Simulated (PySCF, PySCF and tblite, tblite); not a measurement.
# C5H11FSi: a path driven as ring inversion, and NMR exchange, part 3 of 4

PySCF and tblite. Atoms count from 0. Earlier steps stand in the parts before.

## 16. Single-point energy, minimum 2: PBE0/pcSseg-1

Job settings and geometry (Å):

```
{"job": {"kind": "sp", "xc": "PBE0", "basis": "pcSseg-1", "pop": false}, "charge": 0, "multiplicity": 1}
F     -0.225895     3.034589    -0.504424
Si    -0.147241     1.642435     0.326898
C     -1.586253     0.513042    -0.181035
C     -1.054522    -0.874934    -0.555279
C     -0.013756    -1.354258     0.456046
C      1.383982    -0.769029     0.216554
C      1.389669     0.696161    -0.242674
H     -0.152498     2.077021     1.718398
H     -2.142176     0.933575    -1.020090
H     -2.299632     0.406389     0.637331
H     -0.605389    -0.848398    -1.549507
H     -1.884644    -1.584645    -0.591689
H     -0.357720    -1.079024     1.456077
H      0.059566    -2.443800     0.425720
H      1.950330    -0.857068     1.145908
H      1.900810    -1.375587    -0.531444
H      2.314858     1.172266     0.081274
H      1.404243     0.729964    -1.334957
```

The log of the run:

```text
coarse grid: 14960 points
cycle   1  E = -585.9261692741  dE =  6.206e-01  |g| = 6.516e-01  |ddm| = 3.702e+00
cycle   2  E = -585.8707091911  dE =  5.546e-02  |g| = 8.942e-01  |ddm| = 1.247e+00
cycle   3  E = -586.0115637393  dE = -1.409e-01  |g| = 6.956e-02  |ddm| = 7.438e-01
cycle   4  E = -586.0122715692  dE = -7.078e-04  |g| = 3.253e-02  |ddm| = 7.352e-02
cycle   5  E = -586.0124864230  dE = -2.149e-04  |g| = 6.566e-03  |ddm| = 3.259e-02
cycle   6  E = -586.0124960764  dE = -9.653e-06  |g| = 1.262e-03  |ddm| = 8.376e-03
final grid: 138664 points
cycle   7  E = -586.0604700964  dE = -5.034e-05  |g| = 9.135e-03  |ddm| = 3.197e-02
cycle   8  E = -586.0604574350  dE =  1.266e-05  |g| = 1.155e-02  |ddm| = 1.769e-02
cycle   9  E = -586.0604916833  dE = -3.425e-05  |g| = 7.328e-04  |ddm| = 1.028e-02
cycle  10  E = -586.0604917611  dE = -7.778e-08  |g| = 3.289e-04  |ddm| = 8.849e-04
cycle  11  E = -586.0604917759  dE = -1.483e-08  |g| = 5.353e-05  |ddm| = 2.484e-04
cycle  12  E = -586.0604917764  dE = -4.945e-10  |g| = 7.389e-06  |ddm| = 5.689e-05
converged SCF energy = -586.0604917764
```

It took 8.7 s on 1 thread of Arm Neoverse V2, shared host; peak memory 0.64 GiB.

Key values: HOMO -7.91 eV, LUMO 0.67 eV; dipole 2.11 D.

**Single-point energy, saddle of leg 3: PBE0/pcSseg-1**

Job settings and geometry (Å):

```
{"job": {"kind": "sp", "xc": "PBE0", "basis": "pcSseg-1", "pop": false}, "charge": 0, "multiplicity": 1}
F     -0.203746     2.913851    -0.787749
Si    -0.169518     1.655678     0.238826
C     -1.608243     0.489451    -0.168775
C     -1.096849    -0.915726    -0.495301
C      0.006975    -1.346311     0.470093
C      1.378588    -0.801689     0.070615
C      1.461612     0.731743    -0.057441
H     -0.275298     2.289967     1.549022
H     -2.199271     0.870600    -1.002369
H     -2.285804     0.425310     0.683966
H     -0.705042    -0.939600    -1.514329
H     -1.926916    -1.625071    -0.448430
H     -0.246616    -1.009345     1.478065
H      0.070697    -2.437155     0.492513
H      2.107975    -1.145195     0.807432
H      1.654090    -1.256449    -0.883854
H      2.222993     1.109780     0.625320
H      1.814374     0.990163    -1.057605
```

The log of the run:

```text
coarse grid: 14960 points
cycle   1  E = -585.9250585985  dE =  6.140e-01  |g| = 6.525e-01  |ddm| = 3.691e+00
cycle   2  E = -585.8692333659  dE =  5.583e-02  |g| = 8.972e-01  |ddm| = 1.229e+00
cycle   3  E = -586.0104536189  dE = -1.412e-01  |g| = 7.145e-02  |ddm| = 7.306e-01
cycle   4  E = -586.0112179024  dE = -7.643e-04  |g| = 3.243e-02  |ddm| = 7.394e-02
cycle   5  E = -586.0114325213  dE = -2.146e-04  |g| = 6.429e-03  |ddm| = 3.173e-02
cycle   6  E = -586.0114417599  dE = -9.239e-06  |g| = 1.299e-03  |ddm| = 8.225e-03
final grid: 138664 points
cycle   7  E = -586.0598505027  dE = -4.425e-05  |g| = 9.220e-03  |ddm| = 2.973e-02
cycle   8  E = -586.0598377462  dE =  1.276e-05  |g| = 1.162e-02  |ddm| = 1.790e-02
cycle   9  E = -586.0598724935  dE = -3.475e-05  |g| = 6.999e-04  |ddm| = 1.033e-02
cycle  10  E = -586.0598725617  dE = -6.822e-08  |g| = 3.127e-04  |ddm| = 8.131e-04
cycle  11  E = -586.0598725752  dE = -1.347e-08  |g| = 4.715e-05  |ddm| = 2.273e-04
cycle  12  E = -586.0598725756  dE = -3.819e-10  |g| = 6.165e-06  |ddm| = 4.884e-05
converged SCF energy = -586.0598725756
```

Run time: 9 s. Hardware: 1 thread of Arm Neoverse V2, shared host; peak memory 0.63 GiB.

In short: HOMO -7.90 eV, LUMO 0.70 eV; dipole 2.14 D.

## 17. The path in numbers

Job settings and geometry (Å):

```
{"job": {"smiles": "F[SiH]1CCCCC1", "charge": 0, "mult": 1, "motion": "ring", "what": "6-membered ring", "atoms": [1, 2, 3, 4, 5, 6], "ring": [1, 2, 3, 4, 5, 6], "study": "path", "level": {"kind": "nmr", "xc": "PBE0", "basis": "pcSseg-1"}, "fields": [60, 200, 900], "first": 1, "seed": 500, "kind": "path"}, "charge": 0, "multiplicity": 1}
F      0.076862     3.007506    -0.748383
Si    -0.020142     1.697783     0.204640
C     -1.472700     0.621330    -0.357011
C     -1.300146    -0.813963     0.142108
C      0.027763    -1.433701    -0.291073
C      1.243351    -0.816756     0.399409
C      1.514158     0.618848    -0.053255
H     -0.157083     2.245287     1.549491
H     -1.525461     0.612081    -1.448327
H     -2.428979     1.011345    -0.006089
H     -2.118285    -1.431526    -0.238935
H     -1.360616    -0.828843     1.233076
H      0.003633    -2.502664    -0.063734
H      0.137424    -1.329195    -1.373304
H      1.085110    -0.833489     1.480537
H      2.120294    -1.435040     0.187971
H      2.380973     1.007243     0.482971
H      1.785085     0.610071    -1.111750
```

The log of the run:

```text
stationary points (kcal/mol above the start)
  n  kind          group   xTB      DFT    lowest mode
  0  minimum      Cs       0.00     0.00      85.0
  1  saddle       C1       5.16     4.56     -83.8
  2  intermediate C1       4.07     3.20      62.0
  3  saddle       C1       4.64     4.61     -81.0
  4  intermediate C1       3.74     4.60      82.6
  5  saddle       C1       4.18     5.09     -92.6
  6  minimum      Cs       0.78    -0.43      78.1

GFN2-xTB energies: T/K, barrier G, reaction G (kcal/mol), k forward, k back (1/s)
 150.00     5.27     0.81   1.13e+05   1.72e+06
 200.00     5.34     0.82   9.25e+06   7.22e+07
 250.00     5.44     0.82   1.28e+08   6.72e+08
 298.15     5.55     0.83   6.96e+08   2.82e+09
 350.00     5.68     0.84   2.55e+09   8.49e+09
 400.00     5.82     0.85   6.44e+09   1.87e+10
 500.00     6.14     0.87   2.35e+10   5.64e+10

PBE0/pcSseg-1 + D3(BJ) energies: T/K, barrier G, reaction G (kcal/mol), k forward, k back (1/s)
 150.00     5.03    -0.40   1.81e+05   4.77e+04
 200.00     5.09    -0.39   1.22e+07   4.53e+06
 250.00     5.18    -0.39   1.53e+08   6.99e+07
 298.15     5.28    -0.38   7.81e+08    4.1e+08
 350.00     5.40    -0.37   2.74e+09    1.6e+09
 400.00     5.53    -0.36   6.77e+09   4.28e+09
 500.00     5.82    -0.34    2.4e+10    1.7e+10
```

Barriers by level (kcal/mol; entropies in cal/(mol K)). Zero-point and thermal terms come from xTB in every row. ΔG‡ leaves symmetry out; the rate counts equivalent paths (a factor of 2) and all 3 saddles; effective ΔG‡, where given, is the barrier that would give that rate by Eyring's equation alone:

| level | ΔE‡ | with zero-point | ΔH‡ | ΔS‡ | ΔG‡ (298 K) | ΔE of reaction | k at 298 K (1/s) | effective ΔG‡ |
| --- | --- | --- | --- | --- | --- | --- | --- | --- |
| GFN2-xTB | 5.16 | 5.17 | 4.77 | -2.6 | 5.55 | 0.78 | 7e+08 | 5.39 |
| PBE0/pcSseg-1 + D3(BJ) | 5.09 | 4.97 | 4.61 | -2.2 | 5.28 | -0.44 | 7.8e+08 | 5.32 |

Sites that the driver pairs across this motion, and where their lines would merge (no couplings; faster rotations or exchange between molecules can average them sooner):

| nucleus | sites: shielding (ppm) | proton frequency (MHz) | spread (Hz) | coalescence (K) | lines at 298 K |
| --- | --- | --- | --- | --- | --- |
| $^{19}$F | F0: 372.8; F0 (end): 385.6 | 900 | 10779 | 134 | – |
| $^{1}$H | H11, H14: 30.56; H11, H14 (end): 29.61 | 900 | 855 | 118 | – |
| $^{1}$H | H9, H16: 30.45; H9, H16 (end): 31.25 | 900 | 715 | 117 | – |
| $^{1}$H | H13: 30.65; H13 (end): 29.88 | 900 | 699 | 117 | – |
| $^{1}$H | H12: 29.96; H12 (end): 30.72 | 900 | 683 | 117 | – |
| $^{1}$H | H10, H15: 29.60; H10, H15 (end): 30.10 | 900 | 453 | 114 | – |
| $^{1}$H | H8, H17: 30.80; H8, H17 (end): 30.51 | 900 | 265 | 112 | – |
| $^{13}$C | C3, C5: 159.0; C3, C5 (end): 159.5 | 900 | 105 | 107 | – |

Rows that set an atom against itself at the end compare its shielding in the two forms.

## 18. Shieldings, start: BP86/pcSseg-1

Job settings and geometry (Å):

```
{"job": {"kind": "nmr", "xc": "BP86", "basis": "pcSseg-1", "pop": false}, "charge": 0, "multiplicity": 1}
F      0.076862     3.007506    -0.748383
Si    -0.020142     1.697783     0.204640
C     -1.472700     0.621330    -0.357011
C     -1.300146    -0.813963     0.142108
C      0.027763    -1.433701    -0.291073
C      1.243351    -0.816756     0.399409
C      1.514158     0.618848    -0.053255
H     -0.157083     2.245287     1.549491
H     -1.525461     0.612081    -1.448327
H     -2.428979     1.011345    -0.006089
H     -2.118285    -1.431526    -0.238935
H     -1.360616    -0.828843     1.233076
H      0.003633    -2.502664    -0.063734
H      0.137424    -1.329195    -1.373304
H      1.085110    -0.833489     1.480537
H      2.120294    -1.435040     0.187971
H      2.380973     1.007243     0.482971
H      1.785085     0.610071    -1.111750
```

The log of the run:

```text
coarse grid: 14960 points
cycle   1  E = -586.3279176938  dE =  4.710e-01  |g| = 8.347e-01  |ddm| = 3.781e+00
cycle   2  E = -586.0377127472  dE =  2.902e-01  |g| = 1.473e+00  |ddm| = 2.032e+00
cycle   3  E = -586.4797863750  dE = -4.421e-01  |g| = 1.338e-01  |ddm| = 1.412e+00
cycle   4  E = -586.4826415809  dE = -2.855e-03  |g| = 5.977e-02  |ddm| = 1.536e-01
cycle   5  E = -586.4833066236  dE = -6.650e-04  |g| = 1.373e-02  |ddm| = 6.568e-02
cycle   6  E = -586.4833511470  dE = -4.452e-05  |g| = 3.549e-03  |ddm| = 1.924e-02
cycle   7  E = -586.4833539538  dE = -2.807e-06  |g| = 8.980e-04  |ddm| = 4.055e-03
final grid: 138664 points
cycle   8  E = -586.5476087351  dE = -7.018e-05  |g| = 6.733e-03  |ddm| = 3.431e-02
cycle   9  E = -586.5475912441  dE =  1.749e-05  |g| = 1.100e-02  |ddm| = 1.406e-02
cycle  10  E = -586.5476183164  dE = -2.707e-05  |g| = 6.465e-04  |ddm| = 9.299e-03
cycle  11  E = -586.5476183857  dE = -6.926e-08  |g| = 2.179e-04  |ddm| = 7.979e-04
cycle  12  E = -586.5476183932  dE = -7.564e-09  |g| = 1.016e-04  |ddm| = 2.560e-04
cycle  13  E = -586.5476183950  dE = -1.813e-09  |g| = 1.584e-05  |ddm| = 1.001e-04
cycle  14  E = -586.5476183951  dE = -4.911e-11  |g| = 3.787e-06  |ddm| = 2.081e-05
converged SCF energy = -586.5476183951

GIAO shielding tensors (ppm)
atom      isotropic    diamagn.    paramagn.     s11        s22        s33       span
  0 F      360.499     465.276    -104.777    357.971    360.936    362.591      4.620
  1 Si     314.046     877.981    -563.934    262.166    309.203    370.770    108.605
  2 C      162.631     253.227     -90.596    153.155    156.290    178.448     25.293
  3 C      152.267     248.489     -96.222    140.993    145.353    170.454     29.460
  4 C      147.488     248.773    -101.285    141.100    149.807    151.556     10.455
  5 C      152.234     248.466     -96.232    140.985    145.327    170.389     29.404
  6 C      162.639     253.230     -90.591    153.193    156.287    178.437     25.244
  7 H       26.251      29.018      -2.767     23.020     24.668     31.065      8.044
  8 H       30.734      31.449      -0.715     27.465     28.879     35.856      8.390
  9 H       30.344      29.610       0.733     25.916     28.179     36.935     11.018
 10 H       29.489      29.983      -0.494     23.859     28.256     36.352     12.493
 11 H       30.447      31.672      -1.225     27.009     29.001     35.330      8.321
 12 H       29.873      30.348      -0.476     24.922     28.470     36.226     11.304
 13 H       30.590      32.271      -1.681     27.547     29.145     35.078      7.531
 14 H       30.442      31.662      -1.220     26.999     28.997     35.332      8.333
 15 H       29.488      29.980      -0.493     23.862     28.252     36.349     12.488
 16 H       30.343      29.607       0.736     25.913     28.180     36.934     11.021
 17 H       30.732      31.447      -0.715     27.460     28.881     35.855      8.395
```

Run time: 28 s. Hardware: 1 thread of Arm Neoverse V2, shared host; peak memory 0.71 GiB.

This run: HOMO -6.66 eV, LUMO -0.21 eV; dipole 2.01 D.

## 19. Single-point energy, saddle of leg 1: BP86/pcSseg-1

Job settings and geometry (Å):

```
{"job": {"kind": "sp", "xc": "BP86", "basis": "pcSseg-1", "pop": false}, "charge": 0, "multiplicity": 1}
F     -0.205731     2.199101    -1.659532
Si    -0.025596     1.733099    -0.116168
C     -1.430433     0.548759     0.342654
C     -1.280717    -0.793352    -0.383751
C      0.115096    -1.449932    -0.289024
C      1.135564    -0.728651     0.591168
C      1.518980     0.641954     0.027285
H     -0.007697     2.987161     0.623623
H     -2.407690     0.964956     0.095756
H     -1.433691     0.381777     1.420276
H     -1.521565    -0.633572    -1.436288
H     -2.029658    -1.484589     0.010855
H      0.002809    -2.469413     0.086794
H      0.540860    -1.525973    -1.292112
H      0.742150    -0.614914     1.602856
H      2.028941    -1.355845     0.659268
H      2.276727     1.092913     0.668354
H      1.981651     0.506522    -0.952014
```

The log of the run:

```text
coarse grid: 14960 points
cycle   1  E = -586.3183460569  dE =  4.621e-01  |g| = 8.362e-01  |ddm| = 3.809e+00
cycle   2  E = -586.0059970414  dE =  3.123e-01  |g| = 1.508e+00  |ddm| = 2.096e+00
cycle   3  E = -586.4703601416  dE = -4.644e-01  |g| = 1.415e-01  |ddm| = 1.490e+00
cycle   4  E = -586.4736547198  dE = -3.295e-03  |g| = 6.306e-02  |ddm| = 1.658e-01
cycle   5  E = -586.4744009807  dE = -7.463e-04  |g| = 1.406e-02  |ddm| = 6.691e-02
cycle   6  E = -586.4744461778  dE = -4.520e-05  |g| = 4.257e-03  |ddm| = 1.856e-02
cycle   7  E = -586.4744501460  dE = -3.968e-06  |g| = 9.915e-04  |ddm| = 4.365e-03
final grid: 138664 points
cycle   8  E = -586.5405089040  dE = -8.832e-05  |g| = 6.851e-03  |ddm| = 4.557e-02
cycle   9  E = -586.5404913693  dE =  1.753e-05  |g| = 1.079e-02  |ddm| = 1.423e-02
cycle  10  E = -586.5405190281  dE = -2.766e-05  |g| = 8.950e-04  |ddm| = 9.508e-03
cycle  11  E = -586.5405191355  dE = -1.074e-07  |g| = 1.712e-04  |ddm| = 1.219e-03
cycle  12  E = -586.5405191403  dE = -4.799e-09  |g| = 8.975e-05  |ddm| = 1.955e-04
cycle  13  E = -586.5405191356  dE =  4.726e-09  |g| = 2.320e-05  |ddm| = 8.472e-05
cycle  14  E = -586.5405191357  dE = -8.140e-11  |g| = 7.941e-06  |ddm| = 2.428e-05
converged SCF energy = -586.5405191357
```

It took 20 s on 1 thread of Arm Neoverse V2, shared host; peak memory 0.49 GiB.

This run: HOMO -6.70 eV, LUMO -0.01 eV; dipole 1.87 D.

(Part 3 of 4 ends here.)
